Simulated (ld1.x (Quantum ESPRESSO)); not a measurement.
# P: generating and testing a TM potential

Do these settings give a usable potential? It is generated, then checked for transferability, scattering, ghosts and hardness.

Method: ld1.x (Quantum ESPRESSO) 7.5, PBEsol, scalar-relativistic.

## (1) The atom and the settings

Typed settings, in words:

- element: phosphorus (P, Z = 15)
- type: norm-conserving Troullier–Martins (Kleinman–Bylander form)
- frozen core: [Ne]
- valence charge: 5
- reference configuration: 3s2 3p3
- partial waves: 3p (bound): rc 1.35 bohr; 3s (bound): rc 1.15 bohr
- local potential: the s channel
- core correction: not asked for

## (2) Generating the potential

Input file P.in:

```
 &input
   title='P', zed=15., rel=1, dft='PBESOL', iswitch=3,
   config='[Ne] 3s2 3p3',
   nld=2, rlderiv=1.50, eminld=-3.0, emaxld=5.0, deld=0.02
 /
 &inputp
   pseudotype=2, tm=.true., lloc=0,
   nlcc=.false.,
   file_pseudopw='P.UPF', file_wfcaegen='ae.wfc', file_wfcncgen='nc.wfc', file_beta='beta', file_chi='chi'
 /
2
3P  2  1   3.00   0.00  1.35  1.35  0.0
3S  1  0   2.00   0.00  1.15  1.15  0.0
 &test
   configts(1)='3s2 3p3'
 /
```

Launch:

```bash
ld1.x < P.in > P.out
```

Output in P.out (without the banner and most projector matrices):

```text
     Program LD1 v.7.5
     --------------------------- All-electron run ----------------------------

     P
     scalar relativistic calculation

     atomic number is 15.00
     dft =PBESOL   lsd =0 sic =0 latt =0  beta=0.20 tr2=1.0E-14
     Exchange-correlation= PBESOL
                           (   1   4  10   8   0   0   0)
     mesh =1147 r(mesh) = 101.18493 a.u. xmin = -7.00 dx = 0.01250
     1 Ry =  13.60569312 eV, c = 137.03599908

     n l     nl                  e(Ry)          e(Ha)          e(eV)
     1 0     1S 1( 2.00)      -152.8972       -76.4486     -2080.2726
     2 0     2S 1( 2.00)       -12.7571        -6.3785      -173.5690
     2 1     2P 1( 6.00)        -9.1382        -4.5691      -124.3309
     3 0     3S 1( 2.00)        -1.0229        -0.5114       -13.9170
     3 1     3P 1( 3.00)        -0.4027        -0.2014        -5.4796

     final scf error:  1.5E-15 reached in  22 iterations

     Etot =    -682.627528 Ry,    -341.313764 Ha,   -9287.620663 eV

     Ekin =     684.620664 Ry,     342.310332 Ha,    9314.738660 eV
     Encl =   -1629.358797 Ry,    -814.679399 Ha,  -22168.555779 eV
     Eh   =     306.879675 Ry,     153.439837 Ha,    4175.310679 eV
     Exc  =     -44.769070 Ry,     -22.384535 Ha,    -609.114222 eV

     normalization and overlap integrals

     s(1S/1S) =  1.000000  <r> =   0.1037  <r2> =    0.0145  r(max) =   0.0675
     s(2S/2S) =  1.000000  <r> =   0.5205  <r2> =    0.3231  r(max) =   0.4187
     s(2P/2P) =  1.000000  <r> =   0.4857  <r2> =    0.2962  r(max) =   0.3559
     s(3S/3S) =  1.000000  <r> =   1.8976  <r2> =    4.1944  r(max) =   1.5753
     s(3P/3P) =  1.000000  <r> =   2.3706  <r2> =    6.7667  r(max) =   1.8302

     ------------------------ End of All-electron run ------------------------

     --------------------- Generating NC pseudopotential ---------------------

      Generating local pot.: lloc=0, matching radius rcloc =   1.1500

      Wfc   3P  rcut= 1.339  Using Troullier-Martins method

     ------------------- End of pseudopotential generation -------------------

     [... the all-electron block is printed once more ...]


     Computing logarithmic derivative in   1.50790
     Message from routine run_pseudo:
     Warning: convergence not achieved
     Computing logarithmic derivative in   1.50790
     Computing the partial wave expansion
       no projector for channel:   0
     R is outside the sphere for l=    1 j= 0.00

     ---------------------- Testing the pseudopotential ----------------------

     P
     scalar relativistic calculation

     atomic number is 15.00   valence charge is  5.00
     dft =PBESOL   lsd =0 sic =0 latt =0  beta=0.20 tr2=1.0E-14
     mesh =1147 r(mesh) = 101.18493 xmin = -7.00 dx = 0.01250

     n l     nl             e AE (Ry)        e PS (Ry)    De AE-PS (Ry)
     1 0     3S   1( 2.00)       -1.02288       -1.02287       -0.00001
     2 1     3P   1( 3.00)       -0.40274       -0.40274       -0.00001

     eps = 3.5E-13  iter =201

     Etot =    -682.627528 Ry,    -341.313764 Ha,   -9287.620663 eV
     Etotps =   -12.787331 Ry,      -6.393666 Ha,    -173.980507 eV

     Ekin =       4.624129 Ry,       2.312065 Ha,      62.914485 eV
     Encl =     -24.356748 Ry,     -12.178374 Ha,    -331.390445 eV
     Ehrt =      10.404323 Ry,       5.202162 Ha,     141.558029 eV
     Ecxc =      -2.901005 Ry,      -1.450503 Ha,     -39.470186 eV
     Epseu=      -0.558030 Ry,      -0.279015 Ha,      -7.592390 eV

     ---------------------- End of pseudopotential test ----------------------
```

It took 9.6 s on 1 thread, shared host. This counts the later configuration tests of the new file too.

Partial waves on a coarse radial grid (AE all-electron, PS pseudo):

| r (bohr) | 3s AE | 3s PS |
| --- | --- | --- |
| 0.068 | 0.1883 | 0.0469 |
| 0.135 | 0.0107 | 0.0910 |
| 0.202 | -0.1911 | 0.1309 |
| 0.270 | -0.3248 | 0.1656 |
| 0.338 | -0.3746 | 0.1936 |
| 0.405 | -0.3564 | 0.2150 |
| 0.473 | -0.2898 | 0.2320 |
| 0.540 | -0.1945 | 0.2467 |
| 0.608 | -0.0818 | 0.2627 |
| 0.675 | 0.0347 | 0.2832 |
| 0.742 | 0.1496 | 0.3117 |
| 0.810 | 0.2599 | 0.3512 |
| 0.878 | 0.3608 | 0.4028 |
| 0.945 | 0.4495 | 0.4638 |
| 1.013 | 0.5281 | 0.5308 |
| 1.080 | 0.5944 | 0.5945 |
| 1.148 | 0.6505 | 0.6505 |
| 1.215 | 0.6955 | 0.6955 |
| 1.283 | 0.7313 | 0.7313 |
| 1.350 | 0.7576 | 0.7576 |
| 1.418 | 0.7760 | 0.7760 |
| 1.485 | 0.7870 | 0.7870 |
| 1.553 | 0.7916 | 0.7916 |
| 1.620 | 0.7906 | 0.7906 |
| 1.688 | 0.7847 | 0.7847 |
| 1.755 | 0.7749 | 0.7749 |

## (3) Transferability test

Input file P.test.in:

```
 &input
   title='P', zed=15., rel=1, dft='PBESOL', iswitch=2,
   config='[Ne] 3s2 3p3'
 /
 &test
   file_pseudo='P.UPF', nconf=8,
   configts(1)='3s2 3p3',
   configts(2)='3s2 3p2',
   configts(3)='3s2 3p1',
   configts(4)='3s2 3p0',
   configts(5)='3s0 3p5',
   configts(6)='3s2 3p2.5',
   configts(7)='3s1 3p4',
   configts(8)='3s1 3p0'
 /
```

Launch:

```bash
ld1.x < P.test.in > P.test.out
```

P.test.out, the pseudopotential blocks, each with the warnings that came before it:

```text
     Warning: convergence not achieved
     ---------------------- Testing the pseudopotential ----------------------

     P
     scalar relativistic calculation

     atomic number is 15.00   valence charge is  5.00
     dft =PBESOL   lsd =0 sic =0 latt =0  beta=0.20 tr2=1.0E-14
     mesh =1147 r(mesh) = 101.18493 xmin = -7.00 dx = 0.01250

     n l     nl             e AE (Ry)        e PS (Ry)    De AE-PS (Ry)
     1 0     3S   1( 2.00)       -1.02288       -1.02287       -0.00001
     2 1     3P   1( 3.00)       -0.40274       -0.40274       -0.00001

     eps = 8.2E-14  iter =201

     Etot =    -682.627529 Ry,    -341.313765 Ha,   -9287.620682 eV
     Etotps =   -12.787331 Ry,      -6.393666 Ha,    -173.980507 eV

     Ekin =       4.624129 Ry,       2.312065 Ha,      62.914485 eV
     Encl =     -24.356748 Ry,     -12.178374 Ha,    -331.390445 eV
     Ehrt =      10.404323 Ry,       5.202162 Ha,     141.558029 eV
     Ecxc =      -2.901005 Ry,      -1.450503 Ha,     -39.470186 eV
     Epseu=      -0.558030 Ry,      -0.279015 Ha,      -7.592390 eV

     ---------------------- End of pseudopotential test ----------------------

     ---------------------- Testing the pseudopotential ----------------------

     P
     scalar relativistic calculation

     atomic number is 15.00   valence charge is  5.00
     dft =PBESOL   lsd =0 sic =0 latt =0  beta=0.20 tr2=1.0E-14
     mesh =1147 r(mesh) = 101.18493 xmin = -7.00 dx = 0.01250

     n l     nl             e AE (Ry)        e PS (Ry)    De AE-PS (Ry)
     1 0     3S   1( 2.00)       -1.70722       -1.70613       -0.00109
     2 1     3P   1( 2.00)       -1.04225       -1.04141       -0.00084

     eps = 5.8E-15  iter =120

     Etot =    -681.914725 Ry,    -340.957363 Ha,   -9277.922487 eV
     Etotps =   -12.074820 Ry,      -6.037410 Ha,    -164.286299 eV
     dEtot_ae =       0.712804 Ry
     dEtot_ps =       0.712511 Ry,   Delta E=       0.000293 Ry

     Ekin =       4.080842 Ry,       2.040421 Ha,      55.522689 eV
     Encl =     -20.593559 Ry,     -10.296779 Ha,    -280.189643 eV
     Ehrt =       7.288187 Ry,       3.644093 Ha,      99.160832 eV
     Ecxc =      -2.372139 Ry,      -1.186070 Ha,     -32.274597 eV
     Epseu=      -0.478151 Ry,      -0.239076 Ha,      -6.505581 eV

     ---------------------- End of pseudopotential test ----------------------

     Warning: convergence not achieved
     ---------------------- Testing the pseudopotential ----------------------

     P
     scalar relativistic calculation

     atomic number is 15.00   valence charge is  5.00
     dft =PBESOL   lsd =0 sic =0 latt =0  beta=0.20 tr2=1.0E-14
     mesh =1147 r(mesh) = 101.18493 xmin = -7.00 dx = 0.01250

     n l     nl             e AE (Ry)        e PS (Ry)    De AE-PS (Ry)
     1 0     3S   1( 2.00)       -2.49135       -2.48799       -0.00336
     2 1     3P   1( 1.00)       -1.78162       -1.77851       -0.00311

     eps = 2.4E-13  iter =201

     Etot =    -680.510043 Ry,    -340.255022 Ha,   -9258.810818 eV
     Etotps =   -10.671885 Ry,      -5.335943 Ha,    -145.198395 eV
     dEtot_ae =       2.117486 Ry
     dEtot_ps =       2.115446 Ry,   Delta E=       0.002040 Ry

     Ekin =       3.162602 Ry,       1.581301 Ha,      43.029391 eV
     Encl =     -16.203515 Ry,      -8.101757 Ha,    -220.460048 eV
     Ehrt =       4.441605 Ry,       2.220802 Ha,      60.431114 eV
     Ecxc =      -1.767602 Ry,      -0.883801 Ha,     -24.049446 eV
     Epseu=      -0.304976 Ry,      -0.152488 Ha,      -4.149406 eV

     ---------------------- End of pseudopotential test ----------------------

     Warning: convergence not achieved
     ---------------------- Testing the pseudopotential ----------------------

     P
     scalar relativistic calculation

     atomic number is 15.00   valence charge is  5.00
     dft =PBESOL   lsd =0 sic =0 latt =0  beta=0.20 tr2=1.0E-14
     mesh =1147 r(mesh) = 101.18493 xmin = -7.00 dx = 0.01250

     n l     nl             e AE (Ry)        e PS (Ry)    De AE-PS (Ry)
     1 0     3S   1( 2.00)       -3.34810       -3.34091       -0.00719  !
     2 1     3P   1( 0.00)       -2.59566       -2.58751       -0.00815  !

     eps = 2.7E-13  iter =201

     Etot =    -678.326721 Ry,    -339.163360 Ha,   -9229.105201 eV
     Etotps =    -8.493737 Ry,      -4.246869 Ha,    -115.563181 eV
     dEtot_ae =       4.300809 Ry
     dEtot_ps =       4.293594 Ry,   Delta E=       0.007214 Ry

     Ekin =       1.861706 Ry,       0.930853 Ha,      25.329795 eV
     Encl =     -11.363966 Ry,      -5.681983 Ha,    -154.614631 eV
     Ehrt =       2.145110 Ry,       1.072555 Ha,      29.185712 eV
     Ecxc =      -1.136587 Ry,      -0.568294 Ha,     -15.464057 eV

     ---------------------- End of pseudopotential test ----------------------

     ---------------------- Testing the pseudopotential ----------------------

     P
     scalar relativistic calculation

     atomic number is 15.00   valence charge is  5.00
     dft =PBESOL   lsd =0 sic =0 latt =0  beta=0.20 tr2=1.0E-14
     mesh =1147 r(mesh) = 101.18493 xmin = -7.00 dx = 0.01250

     n l     nl             e AE (Ry)        e PS (Ry)    De AE-PS (Ry)
     1 0     3S   1( 0.00)       -1.12217       -1.11855       -0.00362
     2 1     3P   1( 5.00)       -0.48235       -0.48169       -0.00066

     eps = 6.0E-16  iter = 11

     Etot =    -681.366871 Ry,    -340.683435 Ha,   -9270.468546 eV
     Etotps =   -11.528671 Ry,      -5.764336 Ha,    -156.855566 eV
     dEtot_ae =       1.260659 Ry
     dEtot_ps =       1.258660 Ry,   Delta E=       0.001999 Ry

     Ekin =       5.769500 Ry,       2.884750 Ha,      78.498046 eV
     Encl =     -23.397009 Ry,     -11.698505 Ha,    -318.332530 eV
     Ehrt =       9.956028 Ry,       4.978014 Ha,     135.458667 eV
     Ecxc =      -2.783890 Ry,      -1.391945 Ha,     -37.876755 eV
     Epseu=      -1.073300 Ry,      -0.536650 Ha,     -14.602995 eV

     ---------------------- End of pseudopotential test ----------------------

     ---------------------- Testing the pseudopotential ----------------------

     P
     scalar relativistic calculation

     atomic number is 15.00   valence charge is  5.00
     dft =PBESOL   lsd =0 sic =0 latt =0  beta=0.20 tr2=1.0E-14
     mesh =1147 r(mesh) = 101.18493 xmin = -7.00 dx = 0.01250

     n l     nl             e AE (Ry)        e PS (Ry)    De AE-PS (Ry)
     1 0     3S   1( 2.00)       -1.35038       -1.34997       -0.00041
     2 1     3P   1( 2.50)       -0.70803       -0.70774       -0.00029

     eps = 8.6E-15  iter =145

     Etot =    -682.351168 Ry,    -341.175584 Ha,   -9283.860587 eV
     Etotps =   -12.511018 Ry,      -6.255509 Ha,    -170.221075 eV
     dEtot_ae =       0.276362 Ry
     dEtot_ps =       0.276313 Ry,   Delta E=       0.000049 Ry

     Ekin =       4.399032 Ry,       2.199516 Ha,      59.851885 eV
     Encl =     -22.567999 Ry,     -11.283999 Ha,    -307.053265 eV
     Ehrt =       8.835227 Ry,       4.417614 Ha,     120.209390 eV
     Ecxc =      -2.649566 Ry,      -1.324783 Ha,     -36.049179 eV
     Epseu=      -0.527713 Ry,      -0.263857 Ha,      -7.179906 eV

     ---------------------- End of pseudopotential test ----------------------

     Warning: convergence not achieved
     ---------------------- Testing the pseudopotential ----------------------

     P
     scalar relativistic calculation

     atomic number is 15.00   valence charge is  5.00
     dft =PBESOL   lsd =0 sic =0 latt =0  beta=0.20 tr2=1.0E-14
     mesh =1147 r(mesh) = 101.18493 xmin = -7.00 dx = 0.01250

     n l     nl             e AE (Ry)        e PS (Ry)    De AE-PS (Ry)
     1 0     3S   1( 1.00)       -1.07477       -1.07400       -0.00077
     2 1     3P   1( 4.00)       -0.44425       -0.44395       -0.00030

     eps = 2.7E-13  iter =201

     Etot =    -682.002110 Ry,    -341.001055 Ha,   -9279.111419 eV
     Etotps =   -12.162124 Ry,      -6.081062 Ha,    -165.474131 eV
     dEtot_ae =       0.625419 Ry
     dEtot_ps =       0.625207 Ry,   Delta E=       0.000212 Ry

     Ekin =       5.177828 Ry,       2.588914 Ha,      70.447942 eV
     Encl =     -23.865470 Ry,     -11.932735 Ha,    -324.706265 eV
     Ehrt =      10.164294 Ry,       5.082147 Ha,     138.292269 eV
     Ecxc =      -2.836608 Ry,      -1.418304 Ha,     -38.594016 eV
     Epseu=      -0.802169 Ry,      -0.401084 Ha,     -10.914061 eV

     ---------------------- End of pseudopotential test ----------------------

     ---------------------- Testing the pseudopotential ----------------------

     P
     scalar relativistic calculation

     atomic number is 15.00   valence charge is  5.00
     dft =PBESOL   lsd =0 sic =0 latt =0  beta=0.20 tr2=1.0E-14
     mesh =1147 r(mesh) = 101.18493 xmin = -7.00 dx = 0.01250

     n l     nl             e AE (Ry)        e PS (Ry)    De AE-PS (Ry)
     1 0     3S   1( 1.00)       -4.28485       -4.26895       -0.01590  !
     2 1     3P   1( 0.00)       -3.49234       -3.47613       -0.01620  !

     eps = 8.9E-15  iter =198

     Etot =    -674.511190 Ry,    -337.255595 Ha,   -9177.192253 eV
     Etotps =    -4.688707 Ry,      -2.344354 Ha,     -63.793110 eV
     dEtot_ae =       8.116340 Ry
     dEtot_ps =       8.098624 Ry,   Delta E=       0.017716 Ry

     Ekin =       1.016154 Ry,       0.508077 Ha,      13.825477 eV
     Encl =      -5.780697 Ry,      -2.890349 Ha,     -78.650394 eV
     Ehrt =       0.559109 Ry,       0.279554 Ha,       7.607061 eV
     Ecxc =      -0.483272 Ry,      -0.241636 Ha,      -6.575254 eV

     ---------------------- End of pseudopotential test ----------------------
```

Excitation and ionisation energies from 3s2 3p3, with the error of the potential. A star marks tests that logged a warning.

| valence configuration | charge | ΔE all-electron (eV) | error AE − PS (meV) |
| --- | --- | --- | --- |
| 3s2 3p2 | +1 | 9.698 | +4.0 |
| 3s2 3p1 * | +2 | 28.810 | +28 |
| 3s2 3p0 * | +3 | 58.515 | +98 |
| 3s0 3p5 | 0 | 17.152 | +27 |
| 3s2 3p2.5 | +0.5 | 3.760 | +0.7 |
| 3s1 3p4 * | 0 | 8.509 | +2.9 |
| 3s1 3p0 | +4 | 110.428 | +241 |

## (4) Logarithmic derivatives

Taken from the files of the generation run. The phase is arctan(r·u′/u) with u = r·R, unwrapped, with energies in Ry. A pole is an energy at which the radial function vanishes at the test radius. The pseudo phase is shifted by a multiple of π to meet the all-electron one at the reference energy. Levels narrower than the energy grid can be missing from the poles. The last column is the largest difference on the grid between −1 and +1 Ry.

| channel | radius (bohr) | reference (Ry) | poles AE | poles PS | window around the reference with phases within 0.05 rad (Ry) | largest difference near zero (rad) |
| --- | --- | --- | --- | --- | --- | --- |
| s | 1.51 | -1.02 | none | 3.81 | below 1.8 | 0.034 |
| p | 1.51 | -0.40 | none | 4.69 | below 1.2 | 0.035 |

Phases (rad) along the scan:

| E (Ry) | p AE | p PS | s AE | s PS |
| --- | --- | --- | --- | --- |
| -3.00 | 1.120 | 1.109 | 0.967 | 0.958 |
| -2.52 | 1.071 | 1.062 | 0.868 | 0.860 |
| -2.04 | 1.008 | 1.000 | 0.727 | 0.721 |
| -1.56 | 0.922 | 0.916 | 0.520 | 0.517 |
| -1.08 | 0.802 | 0.799 | 0.222 | 0.222 |
| -0.60 | 0.627 | 0.627 | -0.157 | -0.160 |
| -0.12 | 0.369 | 0.368 | -0.531 | -0.544 |
| 0.36 | 0.014 | 0.001 | -0.820 | -0.845 |
| 0.84 | -0.383 | -0.418 | -1.021 | -1.054 |
| 1.32 | -0.719 | -0.774 | -1.158 | -1.200 |
| 1.80 | -0.957 | -1.022 | -1.256 | -1.305 |
| 2.28 | -1.118 | -1.190 | -1.327 | -1.385 |
| 2.76 | -1.230 | -1.307 | -1.383 | -1.451 |
| 3.24 | -1.311 | -1.394 | -1.426 | -1.508 |
| 3.72 | -1.372 | -1.462 | -1.462 | -1.561 |
| 4.20 | -1.420 | -1.519 | -1.492 | -1.615 |
| 4.68 | -1.459 | -1.570 | -1.518 | -1.677 |

## (5) Cutoff and ghost test in a Bessel basis

This step uses the generator's waves and projectors in a separate script. Basis: spherical Bessel functions vanishing at 20 bohr, q² up to the cutoff; potential fixed at the reference.

All-electron valence levels (Ry): 3p -0.4027, 3s -1.0229. The lowest levels of each channel (Ry) by cutoff; the last column sums, over occupied levels, occupation times the distance from the level at 400 Ry. A positive value at high cutoff is not a bound level.

| cutoff (Ry) | p #1 | s #1 | d #1 | f #1 | Σ f·Δε (mRy) |
| --- | --- | --- | --- | --- | --- |
| 8 | -0.3890 | -0.9106 | 0.0658 | 0.1146 | 265.9 |
| 15 | -0.3911 | -0.9550 | 0.0658 | 0.1146 | 170.5 |
| 21 | -0.3912 | -0.9571 | 0.0657 | 0.1146 | 166.2 |
| 35 | -0.3950 | -0.9877 | 0.0657 | 0.1146 | 93.5 |
| 45 | -0.3995 | -1.0096 | 0.0657 | 0.1146 | 36.3 |
| 60 | -0.4021 | -1.0192 | 0.0657 | 0.1146 | 9.3 |
| 80 | -0.4024 | -1.0197 | 0.0657 | 0.1146 | 7.4 |
| 110 | -0.4027 | -1.0221 | 0.0657 | 0.1146 | 1.7 |
| 140 | -0.4027 | -1.0224 | 0.0657 | 0.1146 | 1.1 |
| 160 | -0.4027 | -1.0225 | 0.0657 | 0.1146 | 0.8 |
| 200 | -0.4027 | -1.0227 | 0.0657 | 0.1146 | 0.3 |
| 400 | -0.4027 | -1.0229 | 0.0657 | 0.1146 | 0.0 |

The sum stays within 10 mRy from 60 Ry and within 1 mRy from 160 Ry. The sum leaves out empty levels, which can need more. Ghost test: no level below the all-electron spectrum of its channel (p, s, d, f tested).

## (6) Outcome

| quantity | value |
| --- | --- |
| cutoffs for 10 and 1 mRy, occupied levels | 60 Ry and 160 Ry |
| bound ghosts | none found |
| largest test error (AE − PS) | +241 meV, for 3s1 3p0 |
| largest phase difference near zero energy, channels read | 0.035 rad |

In words: By total energies transferability is fair for so large an energy: the largest error is 241 meV on 110.4 eV, for 3s1 3p0. That test lies far up in energy; among those under 40 eV, nearer to bonding, the largest error is 28 meV. The potential is of middling hardness: the looser tolerance needs 60 Ry. The tighter tolerance needs 160 Ry, and converged work needs a cutoff nearer that. The slowest occupied level is 3s: taken alone it needs 110 Ry to come within 1 mRy, against 60 Ry for 3p. The Bessel-basis test finds no level below the valence levels. Near zero energy the largest phase difference among the channels read is 0.04 rad, in the p channel.
